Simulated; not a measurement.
# SnCl: a closer look at a trial structure

The task, for SnCl: repeat the electronic structure at other levels of theory and fit an equation of state.

Program: an electronic-structure code. Level of theory: DFT PBE, scalar-relativistic, plane waves, PAW, unless a step names another level. These are calculated values, not measurements.

### 1 The system as given

Symmetry: P4/nmm, No. 129, tetragonal system. The conventional cell has a = 4.320 Å, b = 4.320 Å, c = 8.378 Å, α = 90.00°, β = 90.00°, γ = 90.00°. Sn (site symmetry 4mm) is surrounded by 1 Cl at 2.38 Å. Cl (site symmetry 4mm) has 1 Sn at 2.38 Å as nearest neighbours.

Structure file:

```xyz
4
Lattice="4.3200 0.0000 0.0000 0.0000 4.3200 0.0000 0.0000 0.0000 8.3776" Properties=species:S:1:pos:R:3 pbc="T T T"
Sn    2.1600    0.0000    8.1006
Sn    0.0000    2.1600    0.2770
Cl    2.1600    0.0000    5.7223
Cl    0.0000    2.1600    2.6553
```

The cell was relaxed beforehand at this level, from a generated guess; it needn't be the stable form of this composition. At a tolerance of 0.05 Å it has space group P4/nmm (No. 129); it has 39.09 Å³/atom, an uncorrected energy of -0.59 eV/atom over the elements and, on its mesh, gap none (metal).

### 2 Level of theory: r2SCAN

input.yaml reads:

```yaml
crystal:
  lattice:
    - [4.3199551092, 0.0, 0.0]
    - [0.0, 4.3199551092, 0.0]
    - [0.0, 0.0, 8.3776112802]
  atoms:
    - { symbol: Sn, position: [0.5, 0.0, 0.9669298932] }
    - { symbol: Sn, position: [0.0, 0.5, 0.0330701068] }
    - { symbol: Cl, position: [0.5, 0.0, 0.6830497403] }
    - { symbol: Cl, position: [0.0, 0.5, 0.3169502597] }
basis:
  ecutwfc: 500
kpoints:
  mp_grid: { grid: [12, 12, 6] }
  band_path:
    path:
      - [[0.0, 0.0, 0.0], [0.0, 0.5, 0.0], [0.5, 0.5, 0.0], [0.0, 0.0, 0.0], [0.0, 0.0, 0.5], [0.0, 0.5, 0.5], [0.5, 0.5, 0.5], [0.0, 0.0, 0.5]]
      - [[0.0, 0.5, 0.0], [0.0, 0.5, 0.5]]
      - [[0.5, 0.5, 0.0], [0.5, 0.5, 0.5]]
    npoints: 14
hamiltonian:
  xc: r2scan
scf:
  occupations: { method: gaussian, width: 0.1 }
  n_extra_bands: 10
output:
  forces: true
  stress: true
  eigenvalues: true
  populations: true
  dos: { projected: true, de: 0.02, nscf_kmesh: { grid: [15, 15, 8] } }
  bader: true
  write_density: true
  write_potential: true
  elf: true
  volumetric_format: npy
```

On the command line:

```sh
$ dft run input.yaml --threads 1 --pin off --max-ram 2560MiB --backend cpu --events-out ev --progress --plain --runs-dir out
```

The program printed:

```text
Warning: RAYON_NUM_THREADS=1 ignored (pool sized by the plan → 1); use --threads N
scf.n_extra_bands = 10 over 21 filled bands (N_el = 42.0): the run solves 31 bands
Engine: dft, x86_64-unknown-linux-gnu
Pseudopotentials: kind: paw
Pseudopotential: Sn, paw, valence charge 14, recommended cutoff 500 eV (meta_gga), Sn.paw
Pseudopotential: Cl, paw, valence charge 7, recommended cutoff 500 eV (meta_gga), Cl.paw
Functional definition: r2SCAN
  parameter k0 = 0.174
  parameter k1 = 0.065
  parameter a1 = 4.9479
  exchange = r2scan_x(k0 = k0, k1 = k1, a1 = a1)
  correlation = r2scan_c
Crystal: 4 atoms, lattice volume = 156.343 Å³
Basis set: ecut = 500 eV, 3951 PW (Γ), exchange–correlation on 128×128×256 points (64 copies of the dense FFT grid, shifted against one another)
Bands: 31, of which v1, the nominal top of the filled ones, is band 21 counted from 1 (20 counted from 0)
Symmetry: 16 space group operations
Space group: P4/nmm (ITA 129), of the structure as read, at distance tolerance 5.4e-5 Å
k-points: 112 of 864
Non-local potential: Sn, projectors of the file, l = 0: 2, l = 1: 2, l = 2: 2, l = 3: 2
Non-local potential: Cl, projectors of the file, l = 0: 2, l = 1: 2, l = 2: 2
PAW form: soft (Blöchl's): semilocal exchange-correlation on the pseudo side does not see the compensation charge
PAW frozen core: Sn, regenerated for the run's functional (the file was generated under x = pbe(κ = 0.804, μ = 0.2195149727645171), c = pbe(β = 0.06672455060314922))
PAW frozen core: Cl, regenerated for the run's functional (the file was generated under x = pbe(κ = 0.804, μ = 0.2195149727645171), c = pbe(β = 0.06672455060314922))
PAW one-centre angular grid: Sn, 590 points (default); XC on 249 of its mesh's 2787 points in the sphere
PAW one-centre angular grid: Cl, 302 points (default); XC on 160 Gauss nodes
Initial density: superposition of atomic densities (neutral atoms: chi_scale 0, normalization atom), corrected by the library's trained network
Initial wavefunctions: pseudopotential atomic-orbital guess
Functional: x = r2scan, c = r2scan; τ floored in thin density (d = 2e-4 eV/Å³)
SCF iter   1: F=—  HF=-14246.819151 eV  |F-HF|=—  |Δ(HF+E_count)|=         —  Δρ=4.48e-3  dr2=1.88e-2  dr2_τ=1.76e-2  ethr=1.77e-3  ⟨swp⟩=7.5  Hψ=18711  notcnv=0  defer=174
preconditioner: auto → LDOS  [metal: Δε(μ)=0.008 eV  Ē_g=11.958 eV  σ=0.100 eV  W_gap=0.04  n_scr=36 (ndim 8)  ℏωp=13.9 eV  f_vac=0.250  D(μ)=0.98/eV (n_scr^D=2)  β→1.0]
SCF iter   2: F=—  HF=-14246.845999 eV  |F-HF|=—  |Δ(HF+E_count)|=   2.68e-2  Δρ=1.92e-3  dr2=6.82e-3  dr2_τ=3.66e-4  ethr=4.47e-5  ⟨swp⟩=2.0  Hψ=7364  notcnv=0  defer=476
SCF iter   3: F=—  HF=-14246.843216 eV  |F-HF|=—  |Δ(HF+E_count)|=   2.78e-3  Δρ=4.85e-4  dr2=3.17e-4  dr2_τ=3.65e-5  ethr=1.62e-5  ⟨swp⟩=2.0  Hψ=5353  notcnv=0  defer=476
SCF iter   4: F=—  HF=-14246.843194 eV  |F-HF|=—  |Δ(HF+E_count)|=   2.20e-5  Δρ=1.43e-4  dr2=4.87e-5  dr2_τ=1.96e-6  ethr=7.55e-7  ⟨swp⟩=2.0  Hψ=5306  notcnv=0  defer=476
SCF iter   5: F=—  HF=-14246.843253 eV  |F-HF|=—  |Δ(HF+E_count)|=   5.94e-5  Δρ=3.52e-5  dr2=1.10e-6  dr2_τ=6.84e-8  ethr=1.16e-7  ⟨swp⟩=3.0  Hψ=5427  notcnv=0  defer=476
SCF iter   6: F=-14246.843255 eV  HF=-14246.843255 eV  |F-HF|=7.95e-8  |Δ(HF+E_count)|=   1.97e-6  Δρ=6.99e-6  dr2=5.07e-8  dr2_τ=1.72e-9  ethr=2.38e-10  ⟨swp⟩=18.2  Hψ=32248  notcnv=0
SCF 1 converged in 6 iterations: F = -14246.843255 eV  dr2 = 5.07e-8
NSCF: frozen V_eff on 129 k-points
NSCF: frozen V_eff on 180 k-points
SCF converged after 6 iterations
Free energy (F): -14246.843255 eV
Harris-Foulkes:  -14246.843255 eV  (|F-HF|=7.95e-8)
Internal energy: -14246.838354 eV  (E = F + TS)
E sigma→0 (E₀):  -14246.840805 eV
Entropy (-TS):   -0.004902 eV (-1.225 meV/atom)
Fermi energy:    2.327518 eV
--- Per-component energies (eV) ---
  E_band       = -471.190991
  E_kinetic    = 689.713605
  E_local      = -4348.791022  (includes V_loc(G=0)·N_el)
  E_nonlocal   = -8.646948
  E_hartree    = 2180.966457
  E_xc         = -954.487836
  E_vxc        = -474.900526  (∫ρ·V_xc dr)
  E_paw        = -9651.798913  (= ΣΔE_a)
  E_vpaw       = -718.674763  (= ΣTr[D̂ρ^β])
  E_aug_tail   = 0.000072  (compensation charges beyond the density's cutoff)
  E_vtau       = 28.165502  (kinetic-family band-sum trace: ∫τ·v_τ [+ j·A + Jᵃ·Aᵃ] dr)
  E_ewald      = -2154.991596
  E_core_change = 1.197826  (= ΣΔE_core)
  E_smearing   = -0.004902  (= −TS)
  E_closure    = 0.000000  (closes the sum)
  Σ components = -14246.843255   (vs F -14246.843255, Δ=0.00e0)
--- Forces (eV/Å), atoms counted from 1 ---
  atom   1  Sn     0.00000000     0.00000000    -0.17027649
  atom   2  Sn    -0.00000000     0.00000000     0.17027649
  atom   3  Cl    -0.00000000     0.00000000     0.27014984
  atom   4  Cl     0.00000000     0.00000000    -0.27014984
  max |Σ_I F_I| component: 0.00e0 eV/Å
--- Stress (GPa, compression-positive) ---
       -0.921870       0.000000       0.000000
        0.000000      -0.921870      -0.000000
        0.000000      -0.000000      -1.624192
  P = ⅓ Tr σ = -1.1560 GPa (-11.560 kbar)
--- Band table (eV; the first three rows and the last of 112) ---
  k-point 0: bands = ["-20.0261", "-19.9403", "-19.9009", "-19.8138", "-19.7995", "-19.7995", "-19.7439", "-19.7439", "-19.6868", "-19.5791", "-13.0955", "-12.9730", "-7.0638", "-2.8541", "-1.0950", "-0.3623", "-0.3623", "0.0630", "0.0630", "1.2914", "2.0595", "2.0595", "4.6334", "6.9459", "8.0167", "8.9021", "9.1317", "9.1317", "9.9396", "10.9465", "12.1028"]
  k-point 1: bands = ["-20.0261", "-19.9403", "-19.9009", "-19.8138", "-19.7995", "-19.7995", "-19.7439", "-19.7439", "-19.6868", "-19.5791", "-13.0879", "-12.9811", "-7.0584", "-2.9036", "-1.0155", "-0.3458", "-0.3458", "0.0392", "0.0392", "1.2899", "2.0703", "2.0703", "4.5054", "6.9488", "8.0144", "8.9502", "9.1097", "9.1097", "10.2266", "10.8214", "12.1422"]
  k-point 2: bands = ["-20.0261", "-19.9403", "-19.9009", "-19.8138", "-19.7995", "-19.7995", "-19.7439", "-19.7439", "-19.6868", "-19.5791", "-13.0676", "-13.0026", "-7.0474", "-2.9937", "-0.8621", "-0.3055", "-0.3055", "-0.0154", "-0.0154", "1.2859", "2.0914", "2.0914", "4.2697", "6.9546", "7.8879", "9.0665", "9.0665", "9.3446", "10.6241", "10.6413", "12.1241"]
  k-point 111: bands = ["-19.9535", "-19.9535", "-19.8098", "-19.8098", "-19.7746", "-19.7746", "-19.7396", "-19.7396", "-19.7340", "-19.7340", "-12.9392", "-12.9392", "-4.3159", "-4.3159", "-1.6011", "-1.6011", "-0.5426", "-0.5426", "-0.5136", "-0.5136", "0.5799", "0.5799", "6.3907", "6.3907", "8.1943", "8.1943", "11.3923", "11.3923", "12.0358", "12.0358", "13.4598"]
--- Löwdin populations: 4 sites ---
  site symbol       q [e]
     0     Sn     13.5979
     1     Sn     13.5979
     2     Cl      7.3143
     3     Cl      7.3143
  spilling = 0.004180 (of n_electrons = 42.000000)
--- Bader charges: 4 sites ---
  site symbol  charge [e]  shift [e]
     0     Sn      0.5604     0.0014
     1     Sn      0.5604     0.0014
     2     Cl     -0.5604     0.0014
     3     Cl     -0.5604     0.0014
  estimated error of the sums over rays = 2.2e-4 e
```

Run time: 3.3 min. Hardware: 1 thread of Intel Xeon Platinum 8259CL at 2.50GHz (Skylake/Cascade Lake), shared host; peak memory 1.2 GiB.

Site by site:

```
atom  Löwdin electrons  Bader charge (e)  Bader volume (Å³)
 Sn1             13.60             +0.56               30.0
 Sn2             13.60             +0.56               30.0
 Cl3              7.31             -0.56               38.6
 Cl4              7.31             -0.56               38.6
```

The Löwdin counts miss 0.18 of the 42 electrons, which the atomic orbitals do not span, so they are no charges.

bands.tsv at the labelled points (eV, zero at the Fermi level; the bands nearest the Fermi level):

```
point  band 18  band 19  band 20  band 21  band 22  band 23  band 24  band 25
    Γ    -2.27    -2.27    -1.04    -0.27    -0.27     2.31     4.62     5.69
    X    -2.42    -2.35    -2.35     1.97     1.97     3.15     3.15     3.54
    M    -2.87    -2.68    -2.68    -1.92    -1.92     4.36     4.36     6.06
    Γ    -2.27    -2.27    -1.04    -0.27    -0.27     2.31     4.62     5.69
    Z    -2.38    -2.38    -1.04    -0.23    -0.23     1.83     4.63     5.48
    R    -2.65    -2.35    -2.35     1.96     1.96     3.20     3.20     3.60
    A    -2.87    -2.84    -2.84    -1.75    -1.75     4.06     4.06     5.87
    Z    -2.38    -2.38    -1.04    -0.23    -0.23     1.83     4.63     5.48
    X    -2.42    -2.35    -2.35     1.97     1.97     3.15     3.15     3.54
    R    -2.65    -2.35    -2.35     1.96     1.96     3.20     3.20     3.60
    M    -2.87    -2.68    -2.68    -1.92    -1.92     4.36     4.36     6.06
    A    -2.87    -2.84    -2.84    -1.75    -1.75     4.06     4.06     5.87
```

Counts of states by energy window (eV from the Fermi level), total and by projection:

```
from  to  total  Sn 5s  Sn 5p  Cl 3p
  -8  -7   0.97   0.58   0.21   0.13
  -7  -6   1.26   0.73   0.17   0.30
  -6  -5   0.63   0.24   0.07   0.28
  -5  -4   0.00   0.00   0.00   0.00
  -4  -3   4.04   0.08   1.42   2.47
  -3  -2   7.54   0.30   0.62   6.54
  -2  -1   1.27   0.14   0.42   0.69
  -1   0   1.12   0.09   0.73   0.28
   0   1   0.80   0.10   0.58   0.09
   1   2   0.71   0.11   0.53   0.05
   2   3   1.47   0.17   0.93   0.26
   3   4   1.91   0.20   1.25   0.28
   4   5   1.94   0.15   1.28   0.21
   5   6   1.57   0.08   0.89   0.08
```

Below -8 eV lie 25 or so more states.

Density in a lattice plane of the grid's cell (edges 4.32 and 8.38 Å, at 0.000 of the third edge), which holds Sn and Cl.

Values in e/Å³, 12 rows by 6 columns:
```
 0.04  0.11  1.11  7.52  1.11  0.11
 0.02  0.05  0.25  0.55  0.25  0.05
 0.01  0.08  0.78  1.60  0.78  0.08
 0.01  0.10  1.31 -0.03  1.31  0.10
 0.01  0.04  0.34  0.89  0.34  0.04
 0.00  0.01  0.03  0.05  0.03  0.01
 0.01  0.00  0.00  0.00  0.00  0.00
 0.01  0.01  0.00  0.00  0.00  0.01
 0.01  0.01  0.01  0.01  0.01  0.01
 0.02  0.02  0.04  0.05  0.04  0.02
 0.04  0.08  0.25  0.63  0.25  0.08
 0.07  0.15  1.56 11.47  1.56  0.15
```
Columns run along the first of these edges and rows up along the second, over one cell in 6 and 12 even steps from the bottom left corner. Atoms in the plane (fractional): Sn at (0.50, 0.97), Cl at (0.50, 0.68).

ELF in the same plane.

Ten even steps from '0' (0.00) to '9' (0.89):
```
124320002342
012231113221
001222222210
001467876410
004798789740
016997279961
016998589961
005899999850
001578887510
000023432000
000000000000
000000000000
000000000000
000000000000
000000000000
000001210000
000135553100
012454445421
124443234442
124430003442
```
Columns run along the first of these edges and rows up along the second, over one cell in 12 and 20 even steps from the bottom left corner. Atoms in the plane (fractional): Sn at (0.50, 0.97), Cl at (0.50, 0.68).

Both are smooth fields of the valence electrons: close to the nuclei they are not physical.

Maxima of ELF outside the ion cores: 0.90 beside Cl, off the lines to its neighbours, 0.8 Å from Cl; 0.60 on the Sn–Sn line, 1.6 Å from Sn; 0.52 beside Sn, off the lines to its neighbours, 1.5 Å from Sn.

### 3 The same geometry with PBEsol

input.yaml: that of step 2 with these lines changed.

```diff
@@ -11,3 +11,3 @@
 basis:
-  ecutwfc: 500
+  ecutwfc: 420
 kpoints:
@@ -21,3 +21,3 @@
 hamiltonian:
-  xc: r2scan
+  xc: pbesol
 scf:
@@ -32,5 +32 @@
   bader: true
-  write_density: true
-  write_potential: true
-  elf: true
-  volumetric_format: npy
```

On the command line:

```sh
$ dft run input.yaml --threads 1 --pin off --max-ram 2560MiB --backend cpu --events-out ev --progress --plain --runs-dir out
```

The program printed:

```text
Warning: RAYON_NUM_THREADS=1 ignored (pool sized by the plan → 1); use --threads N
scf.n_extra_bands = 10 over 21 filled bands (N_el = 42.0): the run solves 31 bands
Engine: dft, x86_64-unknown-linux-gnu
Pseudopotentials: kind: paw
Pseudopotential: Sn, paw, valence charge 14, recommended cutoff 420 eV (normal), Sn.paw
Pseudopotential: Cl, paw, valence charge 7, recommended cutoff 420 eV (normal), Cl.paw
Functional definition: PBEsol
  exchange = pbesol_x
  correlation = pbesol_c
Crystal: 4 atoms, lattice volume = 156.343 Å³
Basis set: ecut = 420 eV, 3035 PW (Γ), exchange–correlation on 60×60×120 points (8 copies of the dense FFT grid, shifted against one another)
Bands: 31, of which v1, the nominal top of the filled ones, is band 21 counted from 1 (20 counted from 0)
Symmetry: 16 space group operations
Space group: P4/nmm (ITA 129), of the structure as read, at distance tolerance 5.4e-5 Å
k-points: 112 of 864
Non-local potential: Sn, projectors of the file, l = 0: 2, l = 1: 2, l = 2: 2, l = 3: 2
Non-local potential: Cl, projectors of the file, l = 0: 2, l = 1: 2, l = 2: 2
PAW form: soft (Blöchl's): semilocal exchange-correlation on the pseudo side does not see the compensation charge
PAW frozen core: Sn, regenerated for the run's functional, and the local potential with it (the file was generated under x = pbe(κ = 0.804, μ = 0.2195149727645171), c = pbe(β = 0.06672455060314922))
PAW frozen core: Cl, regenerated for the run's functional, and the local potential with it (the file was generated under x = pbe(κ = 0.804, μ = 0.2195149727645171), c = pbe(β = 0.06672455060314922))
PAW one-centre angular grid: Sn, 590 points (default); XC on 64 Gauss nodes
PAW one-centre angular grid: Cl, 110 points (default); XC on 64 Gauss nodes
Initial density: superposition of atomic densities (neutral atoms: chi_scale 0, normalization atom), corrected by the library's trained network
Initial wavefunctions: pseudopotential atomic-orbital guess
Functional: x = pbesol(κ = 0.804, μ = 0.12345679012345678), c = pbesol(β = 0.046)
SCF iter   1: F=—  HF=-14023.232689 eV  |F-HF|=—  |Δ(HF+E_count)|=         —  Δρ=3.44e-3  dr2=4.48e-2  ethr=1.77e-3  ⟨swp⟩=7.4  Hψ=18567  notcnv=0  defer=149
preconditioner: auto → LDOS  [metal: Δε(μ)=0.115 eV  Ē_g=18.722 eV  σ=0.100 eV  W_gap=0.47  n_scr=36 (ndim 8)  ℏωp=19.2 eV  f_vac=0.252  D(μ)=1.20/eV (n_scr^D=2)  β→1.0]
SCF iter   2: F=—  HF=-14023.227956 eV  |F-HF|=—  |Δ(HF+E_count)|=   4.73e-3  Δρ=2.53e-3  dr2=1.74e-2  ethr=1.07e-4  ⟨swp⟩=2.0  Hψ=6117  notcnv=0  defer=452
SCF iter   3: F=—  HF=-14023.223449 eV  |F-HF|=—  |Δ(HF+E_count)|=   4.51e-3  Δρ=4.42e-4  dr2=5.80e-4  ethr=4.15e-5  ⟨swp⟩=2.1  Hψ=3951  notcnv=0  defer=452
SCF iter   4: F=—  HF=-14023.223358 eV  |F-HF|=—  |Δ(HF+E_count)|=   9.14e-5  Δρ=1.56e-4  dr2=5.81e-5  ethr=1.38e-6  ⟨swp⟩=2.8  Hψ=5272  notcnv=0  defer=452
SCF iter   5: F=—  HF=-14023.223330 eV  |F-HF|=—  |Δ(HF+E_count)|=   2.75e-5  Δρ=2.46e-5  dr2=1.15e-6  ethr=1.38e-7  ⟨swp⟩=2.5  Hψ=4647  notcnv=0  defer=452
SCF iter   6: F=—  HF=-14023.223331 eV  |F-HF|=—  |Δ(HF+E_count)|=   5.28e-7  Δρ=1.08e-5  dr2=1.82e-7  ethr=2.38e-10  ⟨swp⟩=13.0  Hψ=22089  notcnv=0
SCF iter   7: F=-14023.223331 eV  HF=-14023.223331 eV  |F-HF|=3.44e-9  |Δ(HF+E_count)|=   4.14e-8  Δρ=2.73e-6  dr2=1.16e-8  ethr=2.38e-10  ⟨swp⟩=5.3  Hψ=12329  notcnv=0
SCF 1 converged in 7 iterations: F = -14023.223331 eV  dr2 = 1.16e-8
NSCF: frozen V_eff on 129 k-points
NSCF: frozen V_eff on 180 k-points
SCF converged after 7 iterations
Free energy (F): -14023.223331 eV
Harris-Foulkes:  -14023.223331 eV  (|F-HF|=3.44e-9)
Internal energy: -14023.217526 eV  (E = F + TS)
E sigma→0 (E₀):  -14023.220429 eV
Entropy (-TS):   -0.005805 eV (-1.451 meV/atom)
Fermi energy:    2.438809 eV
--- Per-component energies (eV) ---
  E_band       = -443.803992
  E_kinetic    = 691.426597
  E_local      = -4356.795904  (includes V_loc(G=0)·N_el)
  E_nonlocal   = -2.889021
  E_hartree    = 2180.054101
  E_xc         = -967.376959
  E_vxc        = -432.301124  (∫ρ·V_xc dr)
  E_paw        = -9413.371475  (= ΣΔE_a)
  E_vpaw       = -703.355144  (= ΣTr[D̂ρ^β])
  E_aug_tail   = 0.000187  (compensation charges beyond the density's cutoff)
  E_ewald      = -2154.991596
  E_core_change = 0.726544  (= ΣΔE_core)
  E_smearing   = -0.005805  (= −TS)
  E_closure    = -0.000000  (closes the sum)
  Σ components = -14023.223331   (vs F -14023.223331, Δ=0.00e0)
--- Forces (eV/Å), atoms counted from 1 ---
  atom   1  Sn     0.00000000     0.00000000    -0.14964309
  atom   2  Sn    -0.00000000     0.00000000     0.14964309
  atom   3  Cl    -0.00000000     0.00000000     0.28501643
  atom   4  Cl     0.00000000     0.00000000    -0.28501643
  max |Σ_I F_I| component: 0.00e0 eV/Å
--- Stress (GPa, compression-positive) ---
       -1.100682       0.000000       0.000000
        0.000000      -1.100682      -0.000000
        0.000000      -0.000000      -1.540574
  P = ⅓ Tr σ = -1.2473 GPa (-12.473 kbar)
--- Band table (eV; the first three rows and the last of 112) ---
  k-point 0: bands = ["-19.0838", "-19.0044", "-18.9660", "-18.8858", "-18.8738", "-18.8738", "-18.8203", "-18.8203", "-18.7663", "-18.6643", "-12.1980", "-12.0750", "-6.6087", "-2.6339", "-0.7702", "-0.0557", "-0.0557", "0.3766", "0.3766", "1.2987", "2.2234", "2.2234", "4.4311", "6.6934", "7.6789", "8.4697", "8.7535", "8.7535", "9.6208", "10.4512", "11.6262"]
  k-point 1: bands = ["-19.0838", "-19.0044", "-18.9660", "-18.8859", "-18.8738", "-18.8738", "-18.8203", "-18.8203", "-18.7663", "-18.6643", "-12.1905", "-12.0831", "-6.6033", "-2.6789", "-0.6917", "-0.0395", "-0.0395", "0.3526", "0.3526", "1.2959", "2.2350", "2.2350", "4.2988", "6.6964", "7.7074", "8.5107", "8.7318", "8.7318", "9.8677", "10.3353", "11.6962"]
  k-point 2: bands = ["-19.0838", "-19.0044", "-18.9660", "-18.8859", "-18.8738", "-18.8738", "-18.8203", "-18.8203", "-18.7663", "-18.6643", "-12.1704", "-12.1044", "-6.5924", "-2.7618", "-0.5373", "-0.0002", "-0.0002", "0.2979", "0.2979", "1.2883", "2.2576", "2.2576", "4.0564", "6.7023", "7.6068", "8.6892", "8.6892", "8.9104", "10.1653", "10.1756", "11.6805"]
  k-point 111: bands = ["-19.0162", "-19.0162", "-18.8840", "-18.8840", "-18.8481", "-18.8481", "-18.8160", "-18.8160", "-18.8101", "-18.8101", "-12.0422", "-12.0422", "-4.0491", "-4.0491", "-1.3112", "-1.3112", "-0.2337", "-0.2337", "-0.2314", "-0.2314", "0.8552", "0.8552", "6.1440", "6.1440", "7.7820", "7.7820", "11.0520", "11.0520", "11.4958", "11.4958", "12.8628"]
--- Löwdin populations: 4 sites ---
  site symbol       q [e]
     0     Sn     13.6322
     1     Sn     13.6322
     2     Cl      7.2849
     3     Cl      7.2849
  spilling = 0.003947 (of n_electrons = 42.000000)
--- Bader charges: 4 sites ---
  site symbol  charge [e]  shift [e]
     0     Sn      0.5185     0.0011
     1     Sn      0.5185     0.0011
     2     Cl     -0.5185     0.0011
     3     Cl     -0.5185     0.0011
  estimated error of the sums over rays = 1.6e-4 e
```

Run time: 2.3 min. Hardware: 1 thread of Intel Xeon Platinum 8259CL at 2.50GHz (Skylake/Cascade Lake), shared host; peak memory 0.87 GiB.

Site by site:

```
atom  Löwdin electrons  Bader charge (e)  Bader volume (Å³)
 Sn1             13.63             +0.52               30.2
 Sn2             13.63             +0.52               30.2
 Cl3              7.28             -0.52               38.7
 Cl4              7.28             -0.52               38.7
```

The Löwdin counts miss 0.17 of the 42 electrons, which the atomic orbitals do not span, so they are no charges.

From bands.tsv, the levels nearest the Fermi level at the path's corners, in eV from the Fermi level:

```tsv
point	band 19	band 20	band 21	band 22	band 23	band 24	band 25	band 26
Γ	-2.06	-1.14	-0.21	-0.21	1.99	4.25	5.24	6.03
X	-2.15	-2.15	1.86	1.86	2.78	2.78	3.21	3.21
M	-2.48	-2.48	-1.76	-1.76	3.99	3.99	5.53	5.53
Γ	-2.06	-1.14	-0.21	-0.21	1.99	4.25	5.24	6.03
Z	-2.17	-1.16	-0.17	-0.17	1.50	4.27	5.10	6.23
R	-2.14	-2.14	1.86	1.86	2.87	2.87	3.24	3.24
A	-2.67	-2.67	-1.58	-1.58	3.71	3.71	5.34	5.34
Z	-2.17	-1.16	-0.17	-0.17	1.50	4.27	5.10	6.23
X	-2.15	-2.15	1.86	1.86	2.78	2.78	3.21	3.21
R	-2.14	-2.14	1.86	1.86	2.87	2.87	3.24	3.24
M	-2.48	-2.48	-1.76	-1.76	3.99	3.99	5.53	5.53
A	-2.67	-2.67	-1.58	-1.58	3.71	3.71	5.34	5.34
```

Counts of states by energy window (eV from the Fermi level), total and by projection:

| from | to | total | Sn 5s | Sn 5p | Cl 3p |
| --- | --- | --- | --- | --- | --- |
| -8 | -7 | 0.97 | 0.60 | 0.20 | 0.11 |
| -7 | -6 | 1.37 | 0.83 | 0.19 | 0.28 |
| -6 | -5 | 0.76 | 0.33 | 0.09 | 0.30 |
| -5 | -4 | 0.00 | 0.00 | 0.00 | 0.00 |
| -4 | -3 | 3.61 | 0.05 | 1.35 | 2.14 |
| -3 | -2 | 7.62 | 0.30 | 0.77 | 6.47 |
| -2 | -1 | 1.53 | 0.16 | 0.36 | 0.99 |
| -1 | 0 | 1.21 | 0.09 | 0.75 | 0.35 |
| 0 | 1 | 0.87 | 0.10 | 0.63 | 0.11 |
| 1 | 2 | 0.96 | 0.13 | 0.68 | 0.10 |
| 2 | 3 | 1.70 | 0.18 | 1.06 | 0.33 |
| 3 | 4 | 2.20 | 0.19 | 1.49 | 0.31 |
| 4 | 5 | 1.75 | 0.11 | 1.13 | 0.15 |
| 5 | 6 | 2.52 | 0.06 | 1.37 | 0.08 |

A further 25 or so states lie below the table's range.

(Continued in part 2 of 2.)
